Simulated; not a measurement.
# GaH2ClO (SMILES [OH][GaH][Cl]): MP2/def2-SVPD

What is the vertical ionisation energy of GaH2ClO at MP2/def2-SVPD? 

Program for the calculation: unnamed code.

50 further runs of the same task are left out: 1 that didn't finish, 49 set aside as unsound or not needed. Runs told in other sessions of the task aren't counted.

### Step 1. The structure to begin with

GaH2ClO: 5 atoms, total charge 0, spin state singlet. SMILES: `[OH][GaH][Cl]`. Geometry: relaxed at PBE0-D4/def2-TZVP. This is one conformer, not always the lowest.

Bond lengths: O1–Ga2 1.772 Å, Ga2–Cl3 2.145 Å, O1–H4 0.960 Å, Ga2–H5 1.541 Å. Angles: O1–Ga2–Cl3 115.0°, O1–Ga2–H5 122.5°, Cl3–Ga2–H5 122.5°, Ga2–O1–H4 113.5°.

### Step 2. A single-point energy at MP2/def2-SVPD

The input, in.yaml:

```yaml
crystal:
  periodic: [false, false, false]
  atoms:
    - {symbol: O, position_ang: [-1.152400, 0.516000, -0.496900]}
    - {symbol: Ga, position_ang: [0.470000, 0.208100, 0.146200]}
    - {symbol: Cl, position_ang: [0.927500, -1.856600, 0.504600]}
    - {symbol: H, position_ang: [-1.672300, -0.281800, -0.622300]}
    - {symbol: H, position_ang: [1.477200, 1.340600, 0.426900]}
basis:
  gaussian:
    orbitals: def2-SVPD
accuracy: high
correlation:
  method: mp2
  frozen_orbitals: {Cl: 5, Ga: 9, H: 0, O: 1}
```

The run is started by

```bash
$ dft run in.yaml --threads 1 --pin off --max-ram 3480MiB --events-out events.jsonl --progress --plain --runs-dir runs
```

Output:

```text
Warning: RAYON_NUM_THREADS=1 ignored (pool sized by the plan → 1); use --threads N
Functional definition: HF
  name "HF"
  exchange = exact_x
  correlation = 0
1964 factors; integrals over basis functions are off by at most 4.3e-9 eV
mean field evaluation 1: about -66894.0239 eV, gradient 3.9e1 eV
mean field evaluation 2: about -66894.0629 eV, gradient 3.9e1 eV
mean field evaluation 4: about -66897.1297 eV, gradient 2.6e0 eV
mean field evaluation 8: about -66897.1592 eV, gradient 1.4e-1 eV
mean field evaluation 16: about -66897.1593 eV, gradient 1.8e-8 eV
mean field -66897.15928410 eV, -2458.4252591674 hartree, gradient 1.8e-8 eV, S^2 0.000000; 0 other end points of the search recorded, 0 dependent functions left out
15 core orbitals not correlated: weight in the atoms' cores, before any rotation towards them, 1.000 or more for the frozen orbitals, at most 0.000 for the correlated occupied ones
reference -66897.15928410 eV, -2458.4252591674 hartree; 14, 14 occupied and 75, 75 virtual orbitals, 1964 factors
second order -15.30163205 eV of doubles, -0.00000000 eV of singles
Total energy: -66912.46091614 eV, -2458.9875837732 hartree
```

Run time: 6 s. Hardware: 1 thread of Intel Xeon Platinum 8259CL at 2.50GHz (Skylake/Cascade Lake), shared host; peak memory 0.33 GiB.

### Step 3. The doublet cation, same level

The input, input.yaml:

```yaml
crystal:
  periodic: [false, false, false]
  atoms:
    - symbol: O
      position_ang: [-1.152400, 0.516000, -0.496900]
    - symbol: Ga
      position_ang: [0.470000, 0.208100, 0.146200]
    - symbol: Cl
      position_ang: [0.927500, -1.856600, 0.504600]
    - symbol: H
      position_ang: [-1.672300, -0.281800, -0.622300]
    - symbol: H
      position_ang: [1.477200, 1.340600, 0.426900]
basis:
  gaussian:
    orbitals: def2-SVPD
total_charge: 1
magnetization:
  spin_polarized: true
  initial_magnetization: 1
correlation:
  method: mp2
  frozen_orbitals: {Cl: 5, Ga: 9, H: 0, O: 1}
accuracy: high
```

The run is started by

```bash
$ dft run input.yaml --threads 1 --pin off --max-ram 3480MiB --events-out events.jsonl --progress --plain --runs-dir runs
```

Output, shortened:

```text
Warning: RAYON_NUM_THREADS=1 ignored (pool sized by the plan → 1); use --threads N
[... 2 set-up lines as earlier in the session ...]
[...]
1963 factors; integrals over basis functions are off by at most 4.3e-9 eV
[...]
mean field -66886.67899510 eV, -2458.0401156506 hartree, gradient 2.6e-8 eV, S^2 0.756546; 17 other end points of the search recorded, 0 dependent functions left out
15 core orbitals not correlated: weight in the atoms' cores, before any rotation towards them, 1.000 or more for the frozen orbitals, at most 0.000 for the correlated occupied ones
reference -66886.67899510 eV, -2458.0401156506 hartree; 14, 13 occupied and 75, 76 virtual orbitals, 1963 factors
second order -13.52969629 eV of doubles, -0.00000000 eV of singles
Total energy: -66900.20869139 eV, -2458.5373228186 hartree
```

Run time: 45 s. Hardware: 1 thread of Intel Xeon Platinum 8259CL at 2.50GHz (Skylake/Cascade Lake), shared host; peak memory 0.56 GiB.

### Step 4. Results

Level: MP2/def2-SVPD, 15 core orbitals frozen.

| quantity | value |
| --- | --- |
| singlet GaH2ClO: total energy | -2458.98758 Eh |
| singlet GaH2ClO: correlation energy (15 core orbitals frozen) | -562.3 mEh |
| doublet cation: total energy | -2458.53732 Eh |
| doublet cation: correlation energy (15 core orbitals frozen) | -497.2 mEh |
| doublet cation: ⟨S²⟩ of the reference determinant | 0.757 |
| vertical ionisation energy (to the doublet cation) | 12.252 eV |

What this shows: Removing an electron at fixed nuclei costs 12.25 eV (1182 kJ/mol).
